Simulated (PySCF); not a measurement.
# C6H9FO: runs on many settings, part 2 of 2

PySCF 2.14.0. Atoms count from 0. The steps go on from the part before.

### 6 J couplings: PBE0/6-311G**

Job settings and geometry (Å):

```
{"job": {"kind": "j", "xc": "PBE0", "basis": "6-311G**", "scf": {"conv": 1e-07}}, "charge": 0, "multiplicity": 1}
C      2.373766    -0.456045     0.282634
C      1.074998    -0.217899    -0.489970
C      0.600245     1.201100    -0.380230
C     -0.579327     1.195476     0.211319
F     -1.343400     2.246473     0.528852
C     -1.054702    -0.199688     0.504114
C     -2.354494    -0.532120    -0.232576
O      0.019126    -1.010498     0.056187
H      2.632824    -1.509976     0.241845
H      2.242829    -0.167648     1.322609
H      3.178187     0.128918    -0.154492
H      1.222583    -0.512642    -1.540831
H      1.176722     2.040292    -0.714514
H     -1.200652    -0.355077     1.585044
H     -3.147620     0.127706     0.109449
H     -2.632717    -1.563266    -0.035924
H     -2.215365    -0.403075    -1.303426
```

Level: PBE0/6-311G** indirect spin-spin coupling, non-relativistic, gas phase.

Output:

```text
final grid: 138408 points
cycle   1  E = -408.6353246774  dE =  1.186e+00  |g| = 7.462e-01  |ddm| = 3.306e+00
cycle   2  E = -408.5387533432  dE =  9.657e-02  |g| = 1.054e+00  |ddm| = 1.389e+00
cycle   3  E = -408.7365348995  dE = -1.978e-01  |g| = 1.173e-01  |ddm| = 8.912e-01
cycle   4  E = -408.7391159301  dE = -2.581e-03  |g| = 4.463e-02  |ddm| = 1.183e-01
cycle   5  E = -408.7395083098  dE = -3.924e-04  |g| = 1.283e-02  |ddm| = 3.966e-02
cycle   6  E = -408.7395373565  dE = -2.905e-05  |g| = 4.987e-03  |ddm| = 1.295e-02
cycle   7  E = -408.7395426639  dE = -5.307e-06  |g| = 8.806e-04  |ddm| = 4.335e-03
cycle   8  E = -408.7395428265  dE = -1.626e-07  |g| = 2.814e-04  |ddm| = 8.862e-04
cycle   9  E = -408.7395428415  dE = -1.501e-08  |g| = 1.010e-04  |ddm| = 2.539e-04
converged SCF energy = -408.7395428415

Indirect spin-spin couplings (Hz)
  i      j    bonds     total        FC       PSO       DSO        SD
  0 C    1 C    1     36.145    36.597    -0.698     0.247         -
  0 C    2 C    2     -1.135    -0.944    -0.226     0.035         -
  0 C    3 C    3      2.735     2.642     0.114    -0.022         -
  0 C    4 F    4      2.871     3.007     0.191    -0.227    -0.099
  0 C    5 C    3     -0.553    -0.538     0.031    -0.046         -
  0 C    6 C    4      3.059     3.065     0.060    -0.066         -
  0 C    7 O    2     -5.094    -5.175     0.096    -0.015         -
  0 C    8 H    1    118.329   116.538     1.073     0.718         -
  0 C    9 H    1    119.738   117.967     1.009     0.762         -
  0 C   10 H    1    114.616   112.709     1.194     0.713         -
  0 C   11 H    2     -0.288    -0.153    -0.033    -0.102         -
  0 C   12 H    3      1.295     1.322     0.019    -0.046         -
  0 C   13 H    4      2.911     2.942     0.087    -0.118         -
  0 C   16 H    5     -0.192    -0.148     0.175    -0.219         -
  1 C    2 C    1     41.477    42.741    -1.571     0.307         -
  1 C    3 C    2      8.914     8.623     0.206     0.085         -
  1 C    4 F    3      6.948    10.176    -3.141    -0.313     0.226
  1 C    5 C    2     -1.202    -0.834    -0.389     0.021         -
  1 C    6 C    3     -0.143    -0.108     0.012    -0.047         -
  1 C    7 O    1     22.467    23.503    -0.871    -0.166         -
  1 C    8 H    2     -5.913    -5.845    -0.078     0.010         -
  1 C    9 H    2     -6.605    -6.553    -0.078     0.027         -
  1 C   10 H    2     -0.987    -1.028     0.026     0.015         -
  1 C   11 H    1    137.714   136.626    -0.177     1.266         -
  1 C   12 H    2      6.916     7.040     0.020    -0.144         -
  1 C   13 H    3      1.036     1.186     0.189    -0.339         -
  1 C   15 H    4     -0.220    -0.167     0.226    -0.279         -
  2 C    3 C    1     94.906   102.269    -7.701     0.337         -
  2 C    4 F    2      2.805    15.351   -22.954    -0.210    10.619
  2 C    5 C    2     10.370    10.556    -0.222     0.036         -
  2 C    6 C    3      1.634     1.598     0.082    -0.047         -
  2 C    7 O    2      1.043     0.629     0.428    -0.014         -
  2 C    8 H    3      8.140     8.249     0.272    -0.381         -
  2 C    9 H    3      2.809     2.782    -0.137     0.164         -
  2 C   10 H    3      1.192     1.195    -0.116     0.113         -
  2 C   11 H    2     -3.791    -3.684    -0.126     0.018         -
  2 C   12 H    1    156.995   155.663     0.270     1.062         -
  2 C   13 H    3      2.991     3.142     0.186    -0.337         -
  2 C   14 H    4     -0.253    -0.212     0.243    -0.284         -
  2 C   15 H    4      0.277     0.329     0.305    -0.357         -
  2 C   16 H    4     -0.211    -0.194    -0.044     0.027         -
  3 C    4 F    1   -353.275  -340.989   -12.416     1.009    -0.879
  3 C    5 C    1     50.699    51.883    -1.561     0.377         -
  3 C    6 C    2     -2.398    -2.282    -0.179     0.063         -
  3 C    7 O    2      1.881     1.672     0.249    -0.040         -
  3 C    8 H    4      1.319     1.370     0.231    -0.282         -
  3 C    9 H    4     -0.272    -0.264    -0.133     0.125         -
  3 C   10 H    4     -0.151    -0.144     0.191    -0.198         -
  3 C   11 H    3      4.935     5.107     0.054    -0.227         -
  3 C   12 H    2     -3.171    -1.868    -0.993    -0.310         -
  3 C   13 H    2     -6.340    -6.380    -0.133     0.172         -
  3 C   14 H    3      0.872     0.876    -0.165     0.162         -
  3 C   15 H    3      6.887     6.929     0.279    -0.320         -
  3 C   16 H    3      2.733     2.665    -0.185     0.253         -
  4 F    5 C    2     16.457    21.770    -6.219     0.026     0.880
  4 F    6 C    3     -3.804    -3.317    -0.254    -0.003    -0.231
  4 F    7 O    3      8.151     6.221     2.747     0.193    -1.010
  4 F    8 H    5      2.749     2.993     0.966    -1.143    -0.067
  4 F    9 H    5      0.597     0.200     0.373    -0.425     0.448
  4 F   10 H    5     -0.648    -0.210     0.554    -0.830    -0.163
  4 F   11 H    4      3.853     4.819     0.525    -1.350    -0.140
  4 F   12 H    3     -3.052     1.396    -3.503    -0.555    -0.389
  4 F   13 H    3     -4.989    -5.186     0.527    -0.241    -0.089
  4 F   14 H    4      1.796     1.795    -0.699     0.809    -0.110
  4 F   15 H    4     -0.771    -0.530     1.069    -1.260    -0.049
  4 F   16 H    4      0.207     0.171     0.791    -0.296    -0.459
  5 C    6 C    1     35.432    35.858    -0.686     0.261         -
  5 C    7 O    1     23.725    24.130    -0.235    -0.170         -
  5 C    8 H    4     -0.355    -0.307     0.218    -0.266         -
  5 C   10 H    4      0.257     0.329     0.260    -0.332         -
  5 C   11 H    3      0.205     0.345     0.198    -0.338         -
  5 C   12 H    3      5.552     5.661     0.365    -0.474         -
  5 C   13 H    1    137.222   136.060    -0.175     1.337         -
  5 C   14 H    2     -1.170    -1.253     0.013     0.071         -
  5 C   15 H    2     -6.096    -6.035    -0.101     0.039         -
  5 C   16 H    2     -6.384    -6.345    -0.100     0.061         -
  6 C    7 O    2     -4.908    -4.966     0.072    -0.014         -
  6 C    9 H    5     -0.174    -0.130     0.176    -0.221         -
  6 C   11 H    4      2.541     2.574     0.086    -0.119         -
  6 C   12 H    4     -1.497    -1.443     0.279    -0.334         -
  6 C   13 H    2     -0.473    -0.359    -0.043    -0.071         -
  6 C   14 H    1    115.328   113.448     1.124     0.756         -
  6 C   15 H    1    120.067   118.277     1.057     0.733         -
  6 C   16 H    1    119.631   117.843     1.000     0.788         -
  7 O    8 H    3     -1.266    -1.101    -0.091    -0.075         -
  7 O    9 H    3     -1.027    -1.052     0.073    -0.048         -
  7 O   10 H    3     -8.048    -8.213    -0.061     0.226         -
  7 O   11 H    2     -8.101    -7.639    -0.465     0.004         -
  7 O   12 H    3     -0.925    -1.009    -0.194     0.279         -
  7 O   13 H    2     -7.977    -7.574    -0.409     0.006         -
  7 O   14 H    3     -7.865    -8.043    -0.045     0.223         -
  7 O   15 H    3     -0.824    -0.649    -0.117    -0.058         -
  7 O   16 H    3     -1.198    -1.232     0.090    -0.056         -
  8 H    9 H    2    -11.961   -11.809     2.253    -2.404         -
  8 H   10 H    2    -12.812   -12.633     2.425    -2.604         -
  8 H   11 H    3      3.643     3.679     0.172    -0.208         -
  8 H   12 H    4     -0.246     0.000     1.328    -1.574         -
  9 H   10 H    2    -12.317   -12.152     2.316    -2.481         -
  9 H   11 H    3     10.000    10.451     2.232    -2.683         -
  9 H   12 H    4     -0.243    -0.181     0.319    -0.381         -
 10 H   11 H    3      1.638     1.648     0.180    -0.190         -
 10 H   12 H    4      0.240     0.100    -0.677     0.816         -
 10 H   13 H    5     -0.367    -0.160     0.966    -1.174         -
 10 H   14 H    6      0.154     0.330     0.887    -1.064         -
 11 H   12 H    3      2.005     2.079     0.577    -0.651         -
 11 H   13 H    4      5.816     6.195     1.844    -2.223         -
 11 H   14 H    5     -0.421    -0.211     0.955    -1.165         -
 12 H   13 H    4     -2.496    -2.147     1.538    -1.887         -
 12 H   15 H    5      0.299     0.558     1.267    -1.526         -
 13 H   14 H    3      1.554     1.522     0.122    -0.091         -
 13 H   15 H    3      4.126     4.135     0.089    -0.098         -
 13 H   16 H    3     10.011    10.437     2.193    -2.618         -
 14 H   15 H    2    -12.922   -12.767     2.362    -2.517         -
 14 H   16 H    2    -12.461   -12.333     2.213    -2.341         -
 15 H   16 H    2    -11.972   -11.833     2.229    -2.368         -
```

It took 61 s on 1 thread of Arm Neoverse V1, shared host; peak memory 0.92 GiB.

This basis has no tight s functions, so the Fermi-contact terms are rough.

Couplings of 1 Hz or more, nine at most for each number of bonds, with means over like pairs (isotopes 13C, 19F, 1H, 17O):

| pair | bonds | J (Hz) | Fermi contact (Hz) | dihedral (°) |
| --- | --- | --- | --- | --- |
| C3–F4 | 1 | -353.3 | -341.0 | – |
| C2–H12 | 1 | 157.0 | 155.7 | – |
| C1–H11 | 1 | 137.7 | 136.6 | – |
| C5–H13 | 1 | 137.2 | 136.1 | – |
| C6–H14 | 1 | 118.3 | 116.5 | – |
| C0–H8 | 1 | 117.6 | 115.7 | – |
| C2–C3 | 1 | 94.9 | 102.3 | – |
| C3–C5 | 1 | 50.7 | 51.9 | – |
| C1–C2 | 1 | 41.5 | 42.7 | – |
| F4–C5 | 2 | 16.5 | 21.8 | – |
| H14–H15 | 2 | -12.5 | -12.3 | – |
| H8–H9 | 2 | -12.4 | -12.2 | – |
| C2–C5 | 2 | 10.4 | 10.6 | – |
| C1–C3 | 2 | 8.9 | 8.6 | – |
| O7–H11 | 2 | -8.1 | -7.6 | – |
| O7–H13 | 2 | -8.0 | -7.6 | – |
| C1–H12 | 2 | 6.9 | 7.0 | – |
| C3–H13 | 2 | -6.3 | -6.4 | – |
| F4–O7 | 3 | 8.2 | 6.2 | -179 |
| C1–F4 | 3 | 6.9 | 10.2 | 179 |
| C5–H12 | 3 | 5.6 | 5.7 | 179 |
| H13–H14 | 3 | 5.2 | 5.4 | – |
| H8–H11 | 3 | 5.1 | 5.3 | – |
| F4–H13 | 3 | -5.0 | -5.2 | -62 |
| C3–H11 | 3 | 4.9 | 5.1 | 119 |
| C2–H8 | 3 | 4.0 | 4.1 | – |
| F4–C6 | 3 | -3.8 | -3.3 | 61 |
| H11–H13 | 4 | 5.8 | 6.2 | – |
| F4–H11 | 4 | 3.9 | 4.8 | – |
| C0–C6 | 4 | 3.1 | 3.1 | – |
| C0–H13 | 4 | 2.9 | 2.9 | – |
| C0–F4 | 4 | 2.9 | 3.0 | – |
| C6–H11 | 4 | 2.5 | 2.6 | – |
| H12–H13 | 4 | -2.5 | -2.1 | – |
| C6–H12 | 4 | -1.5 | -1.4 | – |

The spin-dipole term was solved for some atoms only; pairs without it lack that part.

The response was solved for the nuclei of C, F, H alone, so couplings that need other nuclei can be missing.

Quadrupole couplings from the field gradients of the same density:

```csv
atom,isotope,eQq/h (MHz),η
O7,17O,-12.1,0.99
```

Shifts (PBE0/pcSseg-1, unscaled) and these couplings together give the proton spectrum at 600 MHz below.

1H NMR δ 5.21 (m, 1H), 5.15 (dt, J = 3.1, 2.3 Hz, 1H), 5.01 (quint of d of d, J = 5.4, 5.0, 2.5 Hz, 1H), 1.33 (d, J = 5.2 Hz, 3H), 1.26 (d, J = 5.1 Hz, 3H).

### 7 Side by side: NMR shifts

Shifts (ppm) of some atoms, chosen among heavy atoms and hydrogens apart, means over like atoms, with basis size and wall time:

| run | C3 | C2 | C1 | C5 | H12 | H14 | F4 | functions | time |
| --- | --- | --- | --- | --- | --- | --- | --- | --- | --- |
| PBE0/pcSseg-1 | 172.7 | 110.9 | 82.6 | 81.1 | 5.15 | 1.33 | -142.8 | 181 | 33 s |
| KT3/def2-SVP | 153.6 | 95.1 | 78.6 | 77.0 | 4.76 | 1.10 | -136.3 | 157 | 36 s |

### 8 Summary of results

The summary covers parts 1 to 2.

| quantity | value |
| --- | --- |
| 13C shifts against TMS (PBE0/pcSseg-1) | 172.7, 110.9, 82.6, 81.1, 26.3, 23.5 ppm |
| 1H shifts against TMS (PBE0/pcSseg-1, means over atoms taken as alike) | 5.21, 5.15, 5.01, 1.33, 1.26 ppm |
| 19F shifts against CFCl3 (PBE0/pcSseg-1) | -142.8 ppm |
| 17O shifts against H2O (PBE0/pcSseg-1) | 73.1 ppm |
| lowest singlet (PBE0/def2-SVPD) | 6.22 eV (199 nm), f = 0.138 |
| lowest triplet | 4.45 eV |
| largest coupling of the table (PBE0/6-311G**) | 1J(C,F) C3–F4, -353.3 Hz |
| range of the shift of C3 | 153.6 to 172.7 ppm |
| property runs in this session | 5, of which 0 failed and 1 gave unsound results |

**Reading.** Single values in the summary come from the first run of each kind that ended normally (PBE0/pcSseg-1; PBE0/def2-SVPD; PBE0/6-311G**), which need not be the best level. At PBE0/pcSseg-1: The largest span, 236 ppm, is at F4, where the paramagnetic term is -160 ppm. The lowest singlet, at 6.22 eV, is HOMO→LUMO 0.88, HOMO−1→LUMO 0.10 and is bright. The lowest triplet lies 1.77 eV below the lowest singlet (triplets in Tamm-Dancoff, singlets in full TDDFT). In the run at PBE0/6-311G**, the largest coupling of the table is C3–F4, -353.3 Hz, of which the Fermi-contact term gives -341.0 Hz. Couplings across rotatable bonds belong to this one conformer; where others are populated, the observed values are averages. Across the 2 runs the shift of C3 moves most, between 153.6 (KT3/def2-SVP) and 172.7 ppm (PBE0/pcSseg-1). Couplings from bases without tight functions are rough.
